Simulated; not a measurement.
**FeP3: which structure is lowest**

Aim: relax 2 candidate structures of FeP3 by the same steps and rank them by energy.

Program: an electronic-structure code. Level of theory: DFT PBE, scalar-relativistic, plane waves, PAW. These are calculated values, not measurements.

## Step 1: The structure to begin with

Symmetry: Pm-3m, No. 221, cubic system. The conventional cell has a = 4.292 Å, b = 4.292 Å, c = 4.292 Å, α = 90.00°, β = 90.00°, γ = 90.00°. Fe (site symmetry m-3m) has 6 P at 2.15 Å as nearest neighbours. P (site symmetry 4/mmm) has 2 Fe at 2.15 Å as nearest neighbours.

Structure file:

```xyz
4
Lattice="4.2918 0.0000 0.0000 0.0000 4.2918 0.0000 0.0000 0.0000 4.2918" Properties=species:S:1:pos:R:3 pbc="T T T"
Fe    0.0000    0.0000    0.0000
P     2.1459    0.0000    0.0000
P     0.0000    2.1459    0.0000
P     0.0000    0.0000    2.1459
```

This is candidate A: ReO3 type (Pm-3m, No. 221).

## Step 2: A first look at the start (candidate A)

Contents of input.yaml:

```yaml
crystal:
  lattice:
    - [4.291780155, 0.0, 0.0]
    - [0.0, 4.291780155, 0.0]
    - [0.0, 0.0, 4.291780155]
  atoms:
    - { symbol: Fe, position: [0.0, 0.0, 0.0], spin: 4.0 }
    - { symbol: P, position: [0.5, 0.0, 0.0] }
    - { symbol: P, position: [0.0, 0.5, 0.0] }
    - { symbol: P, position: [0.0, 0.0, 0.5] }
basis:
  ecutwfc: 420
kpoints:
  mp_grid: { grid: [4, 4, 4] }
hamiltonian:
  xc: pbe
scf:
  occupations: { method: gaussian, width: 0.1 }
  lower_state_search: "off"
output:
  forces: true
  stress: true
  eigenvalues: true
  populations: true
magnetization:
  spin_polarized: true
```

The run is started by

```sh
$ dft run input.yaml --threads 1 --pin off --max-ram 2560MiB --backend cpu --events-out ev --progress --plain --runs-dir out
```

What it wrote, cut to the lines that bear on the results:

```text
[...]
SCF converged after 15 iterations
Magnetization: 0.9716 μB (15.9858 up, 15.0142 down)
Absolute magnetization: 1.1232 μB (∫|ρ↑−ρ↓|, with the PAW one-centre terms)
Spin contamination: 0.0336 ħ² per cell (⟨S²⟩ above its minimum at these occupations)
Per-site moments (μB) at R_I (Å): [(0.8277158193314167, 0.88517965696875), (0.004331884568878329, 0.88517965696875), (0.004331884568878218, 0.88517965696875), (0.004331884568878295, 0.88517965696875)]
Free energy (F): -6744.687509 eV
[...]
E sigma→0 (E₀):  -6744.676271 eV
Entropy (-TS):   -0.022475 eV (-5.619 meV/atom)
Fermi energy:    7.480477 eV
[...]
--- Forces (eV/Å), atoms counted from 1 ---
  atom   1  Fe    -0.00000000     0.00000000     0.00000000
  atom   2  P     -0.00000000    -0.00000000     0.00000000
  atom   3  P      0.00000000    -0.00000000    -0.00000000
  atom   4  P      0.00000000     0.00000000    -0.00000000
[...]
--- Stress (GPa, compression-positive) ---
        4.178002       0.000000       0.000000
       -0.000000       4.178002       0.000000
        0.000000       0.000000       4.178002
  P = ⅓ Tr σ = 4.1780 GPa (41.780 kbar)
--- Band table (eV; the first three rows and the last of 20) ---
[... band rows left out ...]
[...]
--- Löwdin populations: 4 sites ---
  site symbol       q [e]    m [muB]
     0     Fe     15.8073     0.8278
     1      P      4.9609     0.0518
     2      P      4.9609     0.0518
     3      P      4.9609     0.0518
  spilling = 0.009996 (of n_electrons = 31.000000)
```

Run time: 4 s. Hardware: 1 thread of Intel Xeon 6975P-C (Granite Rapids), shared host; peak memory 0.35 GiB.

Site by site:

```
atom  moment in the atom's sphere (μB)  Löwdin electrons
 Fe1                              0.83             15.81
  P2                              0.00              4.96
  P3                              0.00              4.96
  P4                              0.00              4.96
```

The Löwdin counts miss 0.31 of the 31 electrons, which the atomic orbitals do not span, so they are no charges.

The probe gives pressure 4.2 GPa, largest force 0.00 eV/Å, gap on this mesh none (metal). With stress or forces this large, a rough relaxation on a coarse mesh goes ahead of the careful one.

## Step 3: Coarse relaxation (candidate A)

Edit input.yaml of step 2 so:

```diff
@@ -6,3 +6,3 @@
   atoms:
-    - { symbol: Fe, position: [0.0, 0.0, 0.0], spin: 4.0 }
+    - { symbol: Fe, position: [0.0, 0.0, 0.0], spin: 0.91 }
     - { symbol: P, position: [0.5, 0.0, 0.0] }
@@ -26 +26,6 @@
   spin_polarized: true
+relax:
+  adjacent_minimum: "off"
+  f_tol: 0.04
+  max_steps: 70
+  cell: { stress_tol: 0.4 }
```

The run is started by

```sh
$ dft run input.yaml --threads 1 --pin off --max-ram 2560MiB --backend cpu --events-out ev --progress --plain --runs-dir out
```

What it wrote:

```text
Warning: RAYON_NUM_THREADS=1 ignored (pool sized by the plan → 1); use --threads N
Engine: dft, x86_64-unknown-linux-gnu
Pseudopotentials: kind: paw
Pseudopotential: Fe, paw, valence charge 16, recommended cutoff 420 eV (normal), Fe.paw
Pseudopotential: P, paw, valence charge 5, recommended cutoff 420 eV (normal), P.paw
Functional definition: PBE
  parameter kappa = 0.804
  parameter beta = 0.06672455060314922
  exchange = pbe_x(kappa = kappa, mu = beta*pi^2/3)
  correlation = pbe_c(beta = beta)
Crystal: 4 atoms, lattice volume = 79.052 Å³
Basis set: ecut = 420 eV, 1551 PW (Γ), exchange–correlation on 60×60×60 points (8 copies of the dense FFT grid, shifted against one another)
Bands: 20, of which v1, the nominal top of the filled ones, is band 16 counted from 1 (15 counted from 0)
Symmetry: 48 space group operations
Space group: Pm-3m (ITA 221), of the structure as read, at distance tolerance 4.3e-5 Å
Magnetic group: BNS 221.92 (UNI 1594), of the structure as read, at distance tolerance 4.3e-5 Å
k-points: 10 of 64
Non-local potential: Fe, projectors of the file, l = 0: 3, l = 1: 2, l = 2: 3, l = 3: 1
Non-local potential: P, projectors of the file, l = 0: 2, l = 1: 2, l = 2: 2
PAW form: soft (Blöchl's): semilocal exchange-correlation on the pseudo side does not see the compensation charge
PAW one-centre angular grid: Fe, 590 points (default); XC on 64 Gauss nodes
PAW one-centre angular grid: P, 110 points (default); XC on 64 Gauss nodes
Initial density: superposition of atomic densities (chi_scale 0.1, normalization cell)
Starting moments: Σ|m| = 0.91 μB on 1 of 4 sites
Initial wavefunctions: pseudopotential atomic-orbital guess
Functional: x = pbe(κ = 0.804, μ = 0.2195149727645171), c = pbe(β = 0.06672455060314922)
SCF iter   1: F=—  HF=-6747.718577 eV  |F-HF|=—  |Δ(HF+E_count)|=         —  Δρ=1.01e-1 (↑5.77e-2 ↓1.01e-1)  dr2=2.88e1  dr2_m=3.67e-1  M=0.535 μB ∫|m|=0.554 μB  β_m=0.30  ethr=3.10e-3  ⟨swp⟩=7.5  Hψ=2208  notcnv=0
preconditioner: auto → Kerker (q_TF=auto, 2.334 Å⁻¹)  [metal: Δε(μ)=0.009 eV  Ē_g=6.981 eV  σ=0.100 eV  W_gap=0.05  n_scr=18 (ndim 8)  ℏωp=20.0 eV  f_vac=0.038  D(μ)=6.77/eV (n_scr^D=80)]
spin=Collinear: Kerker preconditioning applied to the charge; magnetization (m = ρ↑ − ρ↓) channel mixes plain (no charge-response kernel on spin).
SCF iter   2: F=—  HF=-6747.162297 eV  |F-HF|=—  |Δ(HF+E_count)|=   5.56e-1  Δρ=1.14e-1 (↑9.55e-2 ↓1.14e-1)  dr2=2.63e1  dr2_m=8.77e-2  M=1.300 μB ∫|m|=1.303 μB  β_m=1.00  ethr=3.10e-3  ⟨swp⟩=4.0  Hψ=1095  notcnv=0  defer=4
SCF iter   3: F=—  HF=-6745.219124 eV  |F-HF|=—  |Δ(HF+E_count)|=    1.94e0  Δρ=2.21e-2 (↑1.55e-2 ↓2.21e-2)  dr2=2.25e0  dr2_m=4.77e-2  M=0.970 μB ∫|m|=1.046 μB  β_m=0.30  ethr=3.10e-3  ⟨swp⟩=3.0  Hψ=994  notcnv=0
SCF iter   4: F=—  HF=-6744.739812 eV  |F-HF|=—  |Δ(HF+E_count)|=   4.79e-1  Δρ=1.44e-2 (↑9.98e-3 ↓1.44e-2)  dr2=6.91e-1  dr2_m=8.58e-3  M=1.040 μB ∫|m|=1.144 μB  β_m=1.00  ethr=3.10e-3  ⟨swp⟩=3.0  Hψ=937  notcnv=0  defer=1
SCF iter   5: F=—  HF=-6744.674499 eV  |F-HF|=—  |Δ(HF+E_count)|=   6.53e-2  Δρ=3.43e-3 (↑3.43e-3 ↓3.00e-3)  dr2=4.58e-2  dr2_m=1.19e-3  M=0.971 μB ∫|m|=1.103 μB  β_m=0.30  ethr=2.23e-3  ⟨swp⟩=1.9  Hψ=558  notcnv=0  defer=1
SCF iter   6: F=—  HF=-6744.675238 eV  |F-HF|=—  |Δ(HF+E_count)|=   7.39e-4  Δρ=2.23e-3 (↑2.23e-3 ↓1.35e-3)  dr2=4.96e-3  dr2_m=3.65e-4  M=0.971 μB ∫|m|=1.105 μB  β_m=1.00  ethr=1.48e-4  ⟨swp⟩=2.1  Hψ=732  notcnv=0  defer=1
SCF iter   7: F=—  HF=-6744.680638 eV  |F-HF|=—  |Δ(HF+E_count)|=   5.40e-3  Δρ=2.46e-3 (↑2.46e-3 ↓2.43e-3)  dr2=2.20e-2  dr2_m=6.13e-6  M=0.969 μB ∫|m|=1.104 μB  β_m=0.30  ethr=1.60e-5  ⟨swp⟩=2.0  Hψ=758  notcnv=0  defer=1
SCF iter   8: F=—  HF=-6744.683956 eV  |F-HF|=—  |Δ(HF+E_count)|=   3.32e-3  Δρ=7.16e-4 (↑6.08e-4 ↓7.16e-4)  dr2=4.01e-4  dr2_m=1.41e-4  M=0.970 μB ∫|m|=1.108 μB  β_m=1.00  ethr=1.60e-5  ⟨swp⟩=2.0  Hψ=746  notcnv=0  defer=1
SCF iter   9: F=—  HF=-6744.685367 eV  |F-HF|=—  |Δ(HF+E_count)|=   1.41e-3  Δρ=1.28e-3 (↑6.29e-4 ↓1.28e-3)  dr2=3.08e-3  dr2_m=8.57e-5  M=0.972 μB ∫|m|=1.113 μB  β_m=1.00  ethr=1.29e-6  ⟨swp⟩=2.0  Hψ=637  notcnv=0
SCF iter  10: F=—  HF=-6744.686464 eV  |F-HF|=—  |Δ(HF+E_count)|=   1.10e-3  Δρ=3.21e-4 (↑1.33e-4 ↓3.21e-4)  dr2=1.86e-4  dr2_m=8.47e-6  M=0.971 μB ∫|m|=1.114 μB  β_m=1.00  ethr=1.29e-6  ⟨swp⟩=2.0  Hψ=718  notcnv=0
SCF iter  11: F=—  HF=-6744.686884 eV  |F-HF|=—  |Δ(HF+E_count)|=   4.20e-4  Δρ=1.78e-4 (↑7.43e-5 ↓1.78e-4)  dr2=2.57e-5  dr2_m=7.56e-6  M=0.971 μB ∫|m|=1.115 μB  β_m=1.00  ethr=6.02e-7  ⟨swp⟩=2.2  Hψ=536  notcnv=0
SCF iter  12: F=—  HF=-6744.687159 eV  |F-HF|=—  |Δ(HF+E_count)|=   2.75e-4  Δρ=2.66e-4 (↑2.66e-4 ↓1.41e-4)  dr2=1.40e-4  dr2_m=2.98e-6  M=0.971 μB ∫|m|=1.116 μB  β_m=1.00  ethr=8.28e-8  ⟨swp⟩=2.5  Hψ=734  notcnv=0
SCF iter  13: F=—  HF=-6744.687295 eV  |F-HF|=—  |Δ(HF+E_count)|=   1.36e-4  Δρ=1.75e-4 (↑1.75e-4 ↓2.89e-5)  dr2=1.84e-5  dr2_m=6.76e-6  M=0.971 μB ∫|m|=1.118 μB  β_m=1.00  ethr=8.28e-8  ⟨swp⟩=2.3  Hψ=678  notcnv=0
SCF iter  14: F=—  HF=-6744.687367 eV  |F-HF|=—  |Δ(HF+E_count)|=   7.22e-5  Δρ=1.16e-4 (↑1.16e-4 ↓3.46e-5)  dr2=5.34e-6  dr2_m=3.89e-6  M=0.971 μB ∫|m|=1.119 μB  β_m=1.00  ethr=5.94e-8  ⟨swp⟩=1.7  Hψ=451  notcnv=0
SCF iter  15: F=—  HF=-6744.687412 eV  |F-HF|=—  |Δ(HF+E_count)|=   4.49e-5  Δρ=6.63e-5 (↑6.63e-5 ↓4.89e-5)  dr2=4.41e-7  dr2_m=2.38e-6  M=0.971 μB ∫|m|=1.119 μB  β_m=0.30  ethr=1.72e-8  ⟨swp⟩=2.0  Hψ=638  notcnv=0
Mixer restart at iter 15: flushing history
spin-set hold released at iteration 15 (site moments contracting): the magnetisation degrees of freedom join the quasi-Newton model from the next iteration; the mixer history was flushed
SCF iter  16: F=—  HF=-6744.687467 eV  |F-HF|=—  |Δ(HF+E_count)|=   5.55e-5  Δρ=1.02e-4 (↑5.90e-5 ↓1.02e-4)  dr2=1.38e-6  dr2_m=4.67e-6  M=0.971 μB ∫|m|=1.120 μB  β_m=0.61  ethr=1.42e-9  ⟨swp⟩=2.2  Hψ=736  notcnv=0
SCF iter  17: F=—  HF=-6744.687536 eV  |F-HF|=—  |Δ(HF+E_count)|=   6.83e-5  Δρ=3.93e-4 (↑3.93e-4 ↓3.04e-4)  dr2=3.61e-4  dr2_m=1.49e-6  M=0.971 μB ∫|m|=1.121 μB  β_m=0.21  ethr=1.42e-9  ⟨swp⟩=3.5  Hψ=1054  notcnv=0  recentre
SCF iter  18: F=—  HF=-6744.687500 eV  |F-HF|=—  |Δ(HF+E_count)|=   3.54e-5  Δρ=9.31e-5 (↑6.89e-5 ↓9.31e-5)  dr2=5.86e-7  dr2_m=4.75e-6  M=0.972 μB ∫|m|=1.121 μB  β_m=0.51  ethr=1.42e-9  ⟨swp⟩=3.6  Hψ=1034  notcnv=0
SCF iter  19: F=—  HF=-6744.687509 eV  |F-HF|=—  |Δ(HF+E_count)|=   8.78e-6  Δρ=8.03e-6 (↑8.03e-6 ↓5.21e-6)  dr2=4.97e-8  dr2_m=2.12e-8  M=0.972 μB ∫|m|=1.123 μB  β_m=0.66  ethr=1.42e-9  ⟨swp⟩=2.8  Hψ=780  notcnv=0
iter 20 did not close the SCF: its close was put off for a magnetic moment that had not settled (scf_convergence_deferred on its scf_iter line)
SCF iter  20: F=-6744.687509 eV  HF=-6744.687509 eV  |F-HF|=4.21e-8  |Δ(HF+E_count)|=   3.07e-8  Δρ=5.44e-6 (↑5.44e-6 ↓4.49e-6)  dr2=5.52e-8  dr2_m=4.64e-9  M=0.972 μB ∫|m|=1.123 μB  β_m=0.83  ethr=1.60e-10  ⟨swp⟩=4.2  Hψ=1765  notcnv=0
SCF iter  21: F=-6744.687509 eV  HF=-6744.687509 eV  |F-HF|=9.03e-9  |Δ(HF+E_count)|=   5.31e-9  Δρ=2.09e-6 (↑1.46e-6 ↓2.09e-6)  dr2=1.00e-8  dr2_m=1.15e-10  M=0.972 μB ∫|m|=1.123 μB  ethr=1.60e-10  ⟨swp⟩=2.1  Hψ=1262  notcnv=0
SCF 1 converged in 21 iterations: F = -6744.687509 eV  dr2 = 1.00e-8
relax step   1: F+E_penalty+E_count = -6744.68750902 eV  Δ(F+E_penalty+E_count) = +0.000e0 eV  max|allowed force component| = 1.389e-30 eV/Å  Δτ_max = 0.0000 Å  P = +4.178 GPa  Ω = 79.052 Å³  (21 SCF iters, dr2 threshold 1.00e-7 eV, accepted)
[... 19 lines left out ...]
relax step   2: F+E_penalty+E_count = -6744.72758802 eV  Δ(F+E_penalty+E_count) = -4.008e-2 eV  max|allowed force component| = 7.930e-31 eV/Å  Δτ_max = 0.0000 Å  P = +1.345 GPa  Ω = 81.440 Å³  energy of the carried Pulay correction = -5.371e-4 eV  (10 SCF iters, dr2 threshold 4.00e-7 eV, accepted)
[... 13 lines left out ...]
relax step   3: F+E_penalty+E_count = -6744.73260516 eV  Δ(F+E_penalty+E_count) = -5.017e-3 eV  max|allowed force component| = 1.068e-30 eV/Å  Δτ_max = 0.0000 Å  P = +0.100 GPa  Ω = 82.625 Å³  energy of the carried Pulay correction = -7.978e-4 eV  (8 SCF iters, dr2 threshold 4.00e-7 eV, accepted)
[... 14 lines left out ...]
relax step   4: F+E_penalty+E_count = -6744.73360611 eV  Δ(F+E_penalty+E_count) = -1.001e-3 eV  max|allowed force component| = 1.742e-30 eV/Å  Δτ_max = 0.0000 Å  P = +0.124 GPa  Ω = 82.625 Å³  stress off target by 1.24e-1 GPa  SCF on the basis re-selected at this cell (its energy is not comparable with the rows above)  (9 SCF iters)
basis re-selected at this cell: Δ(F+E_penalty+E_count) = -1.001e-3 eV, ΔP = +0.024 GPa vs the last step (what re-selecting the basis moved, of the pressure what is left beyond the Pulay correction that the steps carried, after the strain that the cell walked since its last selection, with what the two solves' SCF thresholds leave and, on support functions, any second-order correction that the steps lacked; it is no measure of the basis error at this ecutwfc). This SCF's stress stands 1.24e-1 GPa from its target on what of the cell is left free (relax.cell.stress_tol is 4.00e-1 GPa) and its largest allowed force component is 1.74e-30 eV/Å (relax.f_tol is 4.00e-2 eV/Å): within both
SCF converged after 9 iterations
Magnetization: 0.9816 μB (15.9908 up, 15.0092 down)
Absolute magnetization: 1.1684 μB (∫|ρ↑−ρ↓|, with the PAW one-centre terms)
Spin contamination: 0.0454 ħ² per cell (⟨S²⟩ above its minimum at these occupations)
Per-site moments (μB) at R_I (Å): [(0.8806292469911262, 0.8983202274511075), (-0.0014373276538192817, 0.8983202274511075), (-0.001437327653819224, 0.8983202274511075), (-0.0014373276538193302, 0.8983202274511075)]
Free energy (F): -6744.733606 eV
Harris-Foulkes:  -6744.733606 eV  (|F-HF|=2.20e-10)
Internal energy: -6744.708718 eV  (E = F + TS)
E sigma→0 (E₀):  -6744.721162 eV
Entropy (-TS):   -0.024888 eV (-6.222 meV/atom)
Fermi energy:    6.965178 eV
--- Per-component energies (eV) ---
  E_band       = -399.610579
  E_kinetic    = 560.990421
  E_local      = -4326.002333  (includes V_loc(G=0)·N_el)
  E_nonlocal   = 315.907393
  E_hartree    = 1849.305891
  E_xc         = -299.312343
  E_vxc        = -330.266070  (∫ρ·V_xc dr)
  E_paw        = -3072.590485  (= ΣΔE_a)
  E_vpaw       = -318.851018  (= ΣTr[D̂ρ^β])
  E_aug_tail   = 0.000817  (compensation charges beyond the density's cutoff)
  E_ewald      = -1773.008080
  E_smearing   = -0.024888  (= −TS)
  E_closure    = 0.000000  (closes the sum)
  Σ components = -6744.733606   (vs F -6744.733606, Δ=0.00e0)
--- Forces (eV/Å), atoms counted from 1 ---
  atom   1  Fe    -0.00000000     0.00000000     0.00000000
  atom   2  P     -0.00000000    -0.00000000    -0.00000000
  atom   3  P      0.00000000    -0.00000000    -0.00000000
  atom   4  P     -0.00000000    -0.00000000     0.00000000
  max |Σ_I F_I| component: 1.71e-30 eV/Å
--- Stress (GPa, compression-positive) ---
        0.123851       0.000000       0.000000
        0.000000       0.123851      -0.000000
        0.000000      -0.000000       0.123851
  P = ⅓ Tr σ = 0.1239 GPa (1.239 kbar)
--- Band table (eV; the first three rows and the last of 20) ---
  k-point 0 ↑: bands = ["-81.0606", "-47.1771", "-47.1771", "-47.1771", "-6.3787", "-2.6029", "-2.6029", "2.2270", "2.2270", "2.2270", "4.0948", "4.0948", "4.0948", "6.0100", "6.0100", "7.0524", "7.0524", "7.0524", "8.5353", "8.5353"]
  k-point 1 ↑: bands = ["-81.0605", "-47.1776", "-47.1771", "-47.1771", "-6.0282", "-3.1230", "-2.5448", "1.9456", "2.4435", "2.4435", "3.7393", "3.7393", "4.1075", "5.9574", "5.9908", "6.4618", "7.2380", "7.2380", "8.1462", "8.2777"]
  k-point 2 ↑: bands = ["-81.0605", "-47.1782", "-47.1771", "-47.1771", "-5.4747", "-3.8718", "-2.4844", "1.8983", "2.9725", "2.9725", "3.0858", "3.0858", "4.1202", "5.4620", "5.8440", "6.1159", "7.4335", "7.4335", "8.0350", "8.0350"]
  k-point 9 ↓: bands = ["-80.0129", "-46.1595", "-46.1595", "-46.1595", "-3.3115", "-3.3115", "-3.3115", "-0.5110", "1.8094", "1.8094", "1.8094", "2.7312", "2.7312", "7.2050", "7.2050", "7.2050", "9.7101", "9.7101", "9.7101", "9.7512"]
--- Relaxed structure (3 steps of the walk, 3 accepted, 1 SCFs on fresh bases) ---
  F+E_penalty+E_count = -6744.73360611 eV   max|allowed force component| = 1.742e-30 eV/Å   (the final SCF, on the basis selected at the relaxed cell)
  cell:  # Å, volume = 82.6250 Å³
    - [4.3554920118841585, 1.5246945393065614e-34, 5.7777898331617076e-34]
    - [-1.0432120532097527e-34, 4.3554920118841585, 2.246918268451775e-34]
    - [8.345696425678021e-34, 2.246918268451775e-34, 4.3554920118841585]
  atoms:
    - { symbol: Fe, position: [-1.1452435900082534e-35, 1.9866470438923376e-36, 5.843079540858293e-37] }
    - { symbol: P, position: [0.49999999999999994, -1.2854774989878824e-36, -3.505847724517079e-37] }
    - { symbol: P, position: [9.115204083738659e-36, 0.49999999999999994, -3.5058477245149943e-37] }
    - { symbol: P, position: [9.11520408373875e-36, 1.1686159081646087e-37, 0.49999999999999994] }
--- Löwdin populations: 4 sites ---
  site symbol       q [e]    m [muB]
     0     Fe     15.7664     0.8824
     1      P      4.9804     0.0375
     2      P      4.9804     0.0375
     3      P      4.9804     0.0375
  spilling = 0.009433 (of n_electrons = 31.000000)
```

It took 12 s on 1 thread of Intel Xeon 6975P-C (Granite Rapids), shared host; peak memory 0.37 GiB.

Relaxation path:

```
step  energy from step 1 (eV/cell)  largest force component (eV/Å)  pressure (GPa)  volume (Å³)
   1                        0.0000                          0.0000            4.18        79.05
   2                       -0.0401                          0.0000            1.35        81.44
   3                       -0.0451                          0.0000            0.10        82.63
   4                       -0.0461                          0.0000            0.12        82.63
```

Step 1 is the start. Step 4 repeats the geometry before it on a plane-wave basis chosen anew for that cell, so its energy need not be comparable with the rows above.

|  | before | after | change |
| --- | --- | --- | --- |
| a (Å) | 4.292 | 4.355 | +1.5 % |
| b (Å) | 4.292 | 4.355 | +1.5 % |
| c (Å) | 4.292 | 4.355 | +1.5 % |
| volume (Å³/atom) | 19.76 | 20.66 | +4.5 % |
| shortest distance (Å) | 2.146 | 2.178 | +1.5 % |
| space group (0.01 Å) | Pm-3m | Pm-3m | same |

Forces and stress were held to the start's 48 operations: a distortion of lower symmetry was not tested.

Site by site:

```
atom  moment in the atom's sphere (μB)  Löwdin electrons
 Fe1                              0.88             15.77
  P2                              0.00              4.98
  P3                              0.00              4.98
  P4                              0.00              4.98
```

The Löwdin counts miss 0.29 of the 31 electrons, which the atomic orbitals do not span, so they are no charges.

(Continued in part 2 of 4.)
